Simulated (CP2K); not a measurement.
# C2H7BO2 (SMILES CB(O)CO) at GFN2-xTB

Aim: the energy difference between two shapes of C2H7BO2 at GFN2-xTB, from 2 runs. 

The calculation is run with CP2K 2026.2.

2 further runs of the same task are left out: 2 set aside as unsound or not needed.

## (1) The structure to begin with

The species is C2H7BO2 (12 atoms), meant as a singlet with charge 0. SMILES: `CB(O)CO`. Geometry: relaxed at GFN2-xTB. This is one conformer, not always the lowest.

Bond lengths: C1–B2 1.594 Å, B2–O3 1.336 Å, B2–C4 1.600 Å, C4–O5 1.424 Å, C1–H6 1.090 Å, C1–H7 1.089 Å, C1–H8 1.088 Å, O3–H9 0.959 Å, C4–H10 1.102 Å, C4–H11 1.093 Å, O5–H12 0.962 Å. Some angles: C1–B2–O3 123.2°, C1–B2–C4 120.9°, O3–B2–C4 115.9°, B2–C4–O5 116.5°, B2–C1–H6 110.6°, B2–C1–H7 113.0°, B2–C1–H8 111.6°, B2–O3–H9 117.1°, B2–C4–H10 109.5°, B2–C4–H11 110.5°.

## (2) The energy at GFN2-xTB

File run.inp:

```
&GLOBAL
  PROJECT run
  RUN_TYPE ENERGY
  PRINT_LEVEL MEDIUM
&END GLOBAL

&FORCE_EVAL
  METHOD QUICKSTEP
  &DFT
    CHARGE 0
    MULTIPLICITY 1
    &QS
      METHOD XTB
      EPS_DEFAULT 1.0E-10
      &XTB
        GFN_TYPE TBLITE
        &TBLITE
          METHOD GFN2
        &END TBLITE
        CHECK_ATOMIC_CHARGES F
      &END XTB
    &END QS
    &POISSON
      PERIODIC NONE
      POISSON_SOLVER ANALYTIC
    &END POISSON
    &SCF
      SCF_GUESS ATOMIC
      EPS_SCF 1.0E-06
      MAX_SCF 150
      ADDED_MOS 4
      &DIAGONALIZATION
        ALGORITHM STANDARD
      &END DIAGONALIZATION
      &MIXING
        METHOD DIRECT_P_MIXING
        ALPHA 0.4
      &END MIXING
      &SMEAR ON
        METHOD FERMI_DIRAC
        ELECTRONIC_TEMPERATURE [K] 300
      &END SMEAR
    &END SCF
    &PRINT
      &MOMENTS
        PERIODIC F
        REFERENCE COM
        MAX_MOMENT 1
      &END MOMENTS
      &MO ON
        ENERGIES T
        OCCUPATION_NUMBERS T
        NDIGITS 6
        &EACH
          QS_SCF 0
        &END EACH
        ADD_LAST NUMERIC
      &END MO
      &HIRSHFELD OFF
      &END HIRSHFELD
    &END PRINT
  &END DFT
  &SUBSYS
    &CELL
      ABC [angstrom] 13.6 12.8 13.9
      PERIODIC NONE
    &END CELL
    &COORD
      C      5.645280     6.301190     7.653960
      B      7.166220     6.013420     7.274710
      O      8.000740     5.333320     8.065880
      C      7.795790     6.576340     5.916060
      O      6.894980     7.206050     5.010470
      H      5.518030     7.336850     7.969800
      H      5.284210     5.674170     8.467750
      H      4.984920     6.151030     6.802540
      H      7.644290     4.996400     8.889530
      H      8.615080     7.274810     6.152240
      H      8.254620     5.767060     5.342780
      H      6.330080     7.803600     5.509410
    &END COORD
  &END SUBSYS
&END FORCE_EVAL
```

Launch:

```sh
$ OMP_NUM_THREADS=1 cp2k.psmp -i run.inp -o run.out
```

What it wrote:

```text
CP2K| version string:                                       CP2K version 2026.2
[...]
 GLOBAL| Method name                                                        CP2K
[...]
 GLOBAL| Run type                                                         ENERGY
[...]
                             - Atoms:                                         12
[...]
                             - Spherical basis functions:                     27
[...]
 Number of electrons:                                                         30
[...]
  *** SCF run converged in    14 steps ***
[...]
  Fermi energy:                                                -0.22426229146196
[...]
 TB_DIPOLE| Moment [Debye]         -0.63056724      -0.24614731       2.48828983
 TB_DIPOLE| Derivative [a.u.]       0.00000000       0.00000000       0.00000000
[...]
 ENERGY| Total FORCE_EVAL ( QS ) energy [hartree]            -17.236247630224746
[...]
```

Wall time 0.49 s (1 thread of Arm Neoverse N1, shared host); peak memory 0.14 GiB.

## (3) The distorted shape, same level

File gas.inp:

```
&GLOBAL
  PROJECT_NAME gas
  RUN_TYPE ENERGY
  PRINT_LEVEL MEDIUM
&END GLOBAL
&FORCE_EVAL
  METHOD QUICKSTEP
  &DFT
    &QS
      METHOD XTB
      EPS_DEFAULT 1.0E-10
      &XTB
        GFN_TYPE TBLITE
        &TBLITE
          METHOD GFN2
        &END TBLITE
        CHECK_ATOMIC_CHARGES F
      &END XTB
    &END QS
    &POISSON
      PERIODIC NONE
      POISSON_SOLVER ANALYTIC
    &END POISSON
    &SCF
      SCF_GUESS ATOMIC
      EPS_SCF 1.0E-06
      MAX_SCF 150
      ADDED_MOS 4
      &DIAGONALIZATION
        ALGORITHM STANDARD
      &END DIAGONALIZATION
      &MIXING
        METHOD DIRECT_P_MIXING
        ALPHA 0.4
      &END MIXING
      &SMEAR ON
        METHOD FERMI_DIRAC
        ELECTRONIC_TEMPERATURE [K] 300
      &END SMEAR
    &END SCF
    &PRINT
      &MOMENTS
        PERIODIC F
        REFERENCE COM
        MAX_MOMENT 1
      &END MOMENTS
      &MO ON
        ENERGIES T
        OCCUPATION_NUMBERS T
        NDIGITS 6
        &EACH
          QS_SCF 0
        &END EACH
        ADD_LAST NUMERIC
      &END MO
      &HIRSHFELD OFF
      &END HIRSHFELD
    &END PRINT
  &END DFT
  &SUBSYS
    &CELL
      ABC 13.6 12.9 13.9
      PERIODIC NONE
    &END CELL
    &COORD
      C      5.678157     6.366022     7.623140
      B      7.154942     6.096242     7.247570
      O      7.979427     5.380428     8.085768
      C      7.815474     6.648260     5.881281
      O      6.947455     7.255786     5.017458
      H      5.500164     7.453198     7.988873
      H      5.277716     5.725838     8.477009
      H      5.009387     6.210528     6.786954
      H      7.649337     5.018336     8.882542
      H      8.590613     7.362296     6.150281
      H      8.272394     5.844732     5.322953
      H      6.330572     7.881664     5.516467
    &END COORD
  &END SUBSYS
&END FORCE_EVAL
```

Launch:

```sh
$ OMP_NUM_THREADS=1 cp2k.psmp gas.inp > gas.out
```

What it wrote:

```text
CP2K| version string:                                       CP2K version 2026.2
[...]
 GLOBAL| Method name                                                        CP2K
[...]
 GLOBAL| Run type                                                         ENERGY
[...]
                             - Atoms:                                         12
[...]
                             - Spherical basis functions:                     27
[...]
 Number of electrons:                                                         30
[...]
  *** SCF run converged in    15 steps ***
[...]
  Fermi energy:                                                -0.23157852477435
[...]
 TB_DIPOLE| Moment [Debye]         -0.89498253      -0.05918208       2.11942607
 TB_DIPOLE| Derivative [a.u.]       0.00000000       0.00000000       0.00000000
[...]
 ENERGY| Total FORCE_EVAL ( QS ) energy [hartree]            -17.225177589418777
[...]
```

Wall time 0.49 s (1 thread of Arm Neoverse N1, shared host); peak memory 0.14 GiB.

## (4) Outcome

At GFN2-xTB:

```
                                                  quantity         value
                                 first shape: total energy  -17.23625 Eh
    first shape: dipole moment (from atomic charges alone)        2.58 D
                                  first shape: HOMO energy     -10.41 eV
                                  first shape: LUMO energy      -5.21 eV
                                first shape: HOMO–LUMO gap       5.20 eV
                             distorted shape: total energy  -17.22518 Eh
distorted shape: dipole moment (from atomic charges alone)        2.30 D
                              distorted shape: HOMO energy     -10.28 eV
                              distorted shape: LUMO energy      -5.41 eV
                            distorted shape: HOMO–LUMO gap       4.87 eV
                    energy change with the atoms displaced      0.301 eV
```

With the atoms displaced the energy rises by 0.30 eV (6.9 kcal/mol). The dipole (first shape) comes from point charges on the atoms alone, without atomic dipoles, so it is partial. The dipole (distorted shape) comes from point charges on the atoms alone, without atomic dipoles, so it is partial.
